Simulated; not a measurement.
**TiP: a trial structure relaxed**

The task: take a trial cell of TiP to zero force and stress.

Program: an electronic-structure code. Level of theory: DFT PBE+D3(BJ), scalar-relativistic, plane waves, PAW. These are calculated values, not measurements.

2 further runs of the same task are left out: 1 that didn't finish, 1 set aside as unsound or not needed.

### Step 1. The system as given

Symmetry: P-3m1, No. 164, trigonal system. Conventional cell: a = 4.522 Å, b = 4.522 Å, c = 18.000 Å, α = 90.00°, β = 90.00°, γ = 120.00°. Ti (site symmetry 3m) is surrounded by 3 P at 2.61 Å. P (site symmetry 3m) has 3 Ti at 2.61 Å as nearest neighbours.

As a file:

```
CELL_PARAMETERS angstrom
4.52236 0.00000 0.00000
-2.26118 3.91647 0.00000
0.00000 0.00000 18.00000
ATOMIC_POSITIONS crystal
Ti 0.00000 0.00000 0.39500
Ti 0.66667 0.33333 0.60500
P 0.66667 0.33333 0.39500
P 0.00000 0.00000 0.60500
```

A structure generator made this guess: sheets of the CuP type as a bilayer. Lengths come from tabulated atomic sizes and are only a guess.

It is a sheet, periodic along a and b, with vacuum along c; volumes and pressures of the box carry no meaning, and space groups named for it are those of the box.

### Step 2. The guess as it stands, on a coarse mesh

Input file input.yaml:

```yaml
crystal:
  lattice:
    - [4.52235551, 0.0, 0.0]
    - [-2.2611772, 3.91647442, 0.0]
    - [0.0, 0.0, 18.0]
  atoms:
    - { symbol: Ti, position: [0.0, 0.0, 0.395] }
    - { symbol: Ti, position: [0.66666667, 0.33333333, 0.605] }
    - { symbol: P, position: [0.66666667, 0.33333333, 0.395] }
    - { symbol: P, position: [0.0, 0.0, 0.605] }
  periodic: [true, true, false]
basis:
  ecutwfc: 420
kpoints:
  mp_grid: { grid: [6, 6, 1] }
hamiltonian:
  xc: pbe
  dispersion: d3bj
scf:
  occupations: { method: gaussian, width: 0.1 }
  lower_state_search: "off"
output:
  forces: true
  stress: true
  eigenvalues: true
```

Command:

```bash
$ dft run input.yaml --threads 1 --pin off --max-ram 2560MiB --backend cpu --events-out ev --progress --plain --runs-dir out
```

The program printed, cut to the lines that bear on the results:

```text
Warning: crystal.periodic: the lattice vector that does not repeat stood 0.000° off the slab's normal, 18.000 Å along it as the deck builds it. The run solves the slab on a vector along the normal, 31.360 Å long, with every atom where it was (on the deck's vector they left 14.22 Å outside [...]
Warning: the atoms were moved onto the symmetric positions of the space group found under crystal.symmetry.tolerance 1.0e-5 (fractional; no operation is sought that the atoms, as they stand in a round, miss by more than twice it, and no atom is moved by as much as it), and the run uses [...]
Warning: RAYON_NUM_THREADS=1 ignored (pool sized by the plan → 1); use --threads N
[...]
Pseudopotentials: kind: paw
Pseudopotential: Ti, paw, valence charge 12, recommended cutoff 420 eV (normal), Ti.paw
Pseudopotential: P, paw, valence charge 5, recommended cutoff 420 eV (normal), P.paw
Functional definition: PBE
[...]
Crystal: 4 atoms, lattice volume = 555.439 Å³
[...]
Space group: P-3m1 (ITA 164), of the structure as read, at distance tolerance 8.2e-5 Å
k-points: 7 of 36
[...]
SCF iter   1: F=—  HF=-6509.253157 eV  |F-HF|=—  |Δ(HF+E_count)|=         —  Δρ=5.50e-3  dr2=2.21e-1  ethr=1.77e-3  ⟨swp⟩=7.9  Hψ=879  notcnv=0
[...]
SCF iter   9: F=-6509.233712 eV  HF=-6509.233712 eV  |F-HF|=1.10e-8  |Δ(HF+E_count)|=   1.23e-7  Δρ=3.56e-6  dr2=7.21e-8  ethr=2.94e-10  ⟨swp⟩=6.7  Hψ=877  notcnv=0
[...]
SCF converged after 9 iterations
Free energy (F): -6509.233712 eV
[...]
E sigma→0 (E₀):  -6509.192965 eV
Entropy (-TS):   -0.081494 eV (-20.374 meV/atom)
Fermi energy:    -3.987614 eV
[...]
--- Forces (eV/Å), atoms counted from 1 ---
  atom   1  Ti     0.00000000    -0.00000000     1.18373738
  atom   2  Ti    -0.00000000     0.00000000    -1.18373738
  atom   3  P      0.00000000     0.00000000     0.13010492
  atom   4  P     -0.00000000     0.00000000    -0.13010492
[...]
--- 2D stress c σ (N/m, compression-positive) ---
      -12.171061       0.000000       0.000000
        0.000000     -12.171061       0.000000
        0.000000       0.000000       0.000000
  P = ½ c Tr σ = -12.1711 N/m
--- Band table (eV; the first three rows and the last of 7) ---
[... band rows left out ...]
[...]
```

Run time: 5.6 s. Hardware: 1 thread of Intel Xeon 6975P-C (Granite Rapids), shared host; peak memory 0.64 GiB.

Read-out: largest force 1.18 eV/Å, gap on this mesh none (metal). A cheap, loose relaxation comes first.

[end of part 1 of 3]
